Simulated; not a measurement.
# CsScCl3: the cost of one run

Computed with an electronic-structure code (DFT PBE, scalar-relativistic, plane waves, PAW, unless a step's input says otherwise).

**1. The system as given**

The structure is tetragonal, space group I4mm (No. 107). The conventional cell has a = 4.845 Å, b = 4.845 Å, c = 11.902 Å, α = 90.00°, β = 90.00°, γ = 90.00°. Cs (site symmetry 4mm) is surrounded by 12 Cl at 3.68 to 3.84 Å and 4 Sc at 3.69 Å. Around Sc (site symmetry 4mm) lie 5 Cl at 2.72 to 2.92 Å. Cl (site symmetry 2mm) is surrounded by 6 Cl at 2.91 to 3.43 Å and 2 Sc at 2.92 Å and 4 Cs at 3.83 to 3.84 Å. 

As a file:

```
Cs Sc Cl
1.0
    -2.42248    2.42248    5.95098
     2.42248   -2.42248    5.95098
     2.42248    2.42248   -5.95098
Cs Sc Cl
1 1 3
Direct
  0.13650 0.13650 0.00000
  0.52210 0.52210 0.00000
  0.88580 0.38580 0.50000
  0.38580 0.88580 0.50000
  0.75040 0.75040 0.00000
```

(A quick probe on a coarse mesh, which set the mesh and smearing, is not shown.)

**3. Coarse relaxation**

File input.yaml:

```yaml
crystal:
  lattice:
    - [-2.4224815923, 2.4224815923, 5.9509790935]
    - [2.4224815923, -2.4224815923, 5.9509790935]
    - [2.4224815923, 2.4224815923, -5.9509790935]
  atoms:
    - { symbol: Cs, position: [0.1365, 0.1365, 0.0] }
    - { symbol: Sc, position: [0.5221, 0.5221, 0.0] }
    - { symbol: Cl, position: [0.8858, 0.3858, 0.5] }
    - { symbol: Cl, position: [0.3858, 0.8858, 0.5] }
    - { symbol: Cl, position: [0.7504, 0.7504, 0.0] }
basis:
  ecutwfc: 420
kpoints:
  mp_grid: { grid: [6, 6, 6] }
hamiltonian:
  xc: pbe
scf:
  occupations: { method: gaussian, width: 0.1 }
  lower_state_search: "off"
output:
  forces: true
  stress: true
  eigenvalues: true
relax:
  adjacent_minimum: "off"
  f_tol: 0.04
  max_steps: 70
  cell: { stress_tol: 0.4 }
```

On the command line:

```
> dft run input.yaml --threads 1 --pin off --max-ram 2560MiB --backend cpu --events-out ev --progress --plain --runs-dir out
```

Q: Estimate wall time and peak memory on 1 thread of Arm Neoverse V2, shared host.

About 2.2 min, with a peak of 0.45 GiB.
